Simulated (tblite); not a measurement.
# C5H14SSi2: the cost of one run

Programs: PySCF 2.14.0 with density-fitted response routines of our own, and tblite 0.8.0. All values are computed, except where a source is named. Atoms count from 0 throughout.

## Step 1: The starting structure

22 atoms, charge 0, multiplicity 1; geometry from: MMFF94s geometry.

Bonds of the start (Å): C0–C1 1.34, C0–H8 1.08, C0–H9 1.09, C1–H10 1.10, C1–Si2 1.82, C3–H12 1.11, C3–H13 1.09, C3–H14 1.09, C6–H16 1.09, C6–H17 1.10, C6–H18 1.10, C7–H19 1.09, C7–H20 1.10, C7–H21 1.10, S4–Si5 2.15, Si2–C3 1.85, Si2–H11 1.49, Si2–S4 2.15, Si5–C6 1.85, Si5–C7 1.84, Si5–H15 1.49.

## Step 2: GFN2-xTB relaxation, conformer 1

What the job is given:

```
{"job": {"xc": "GFN2-xTB", "basis": "xTB", "kind": "relax"}, "charge": 0, "multiplicity": 1}
C      3.514300    -1.020800    -1.454600
C      2.858600    -0.810800    -0.305600
Si     1.378000     0.222600    -0.042500
C      1.736300     1.718400     0.982000
S     -0.062500    -1.016700     0.963900
Si    -1.838800     0.043800     0.371800
C     -3.166100    -0.355600     1.592300
C     -2.308800    -0.453100    -1.335600
H      4.385300    -1.665100    -1.491400
H      3.180800    -0.566700    -2.384000
H      3.217300    -1.300300     0.606600
H      0.830500     0.623800    -1.369500
H      2.105600     1.427400     1.989300
H      0.852100     2.330500     1.135000
H      2.496000     2.347300     0.520100
H     -1.563000     1.503400     0.440000
H     -4.092200     0.173000     1.354400
H     -3.389000    -1.436100     1.605200
H     -2.877300    -0.064000     2.616300
H     -1.535600    -0.201400    -2.063400
H     -3.239100     0.053200    -1.644500
H     -2.492700    -1.533400    -1.402000
```

The run is started by

```bash
> OMP_NUM_THREADS=1 python ens_run.py task.json out
```

This one command runs the whole study; its stages follow in the order run.

Q: Estimate the wall time of this first job on 1 thread of Arm Neoverse V2, shared host.

About 2.1 s.
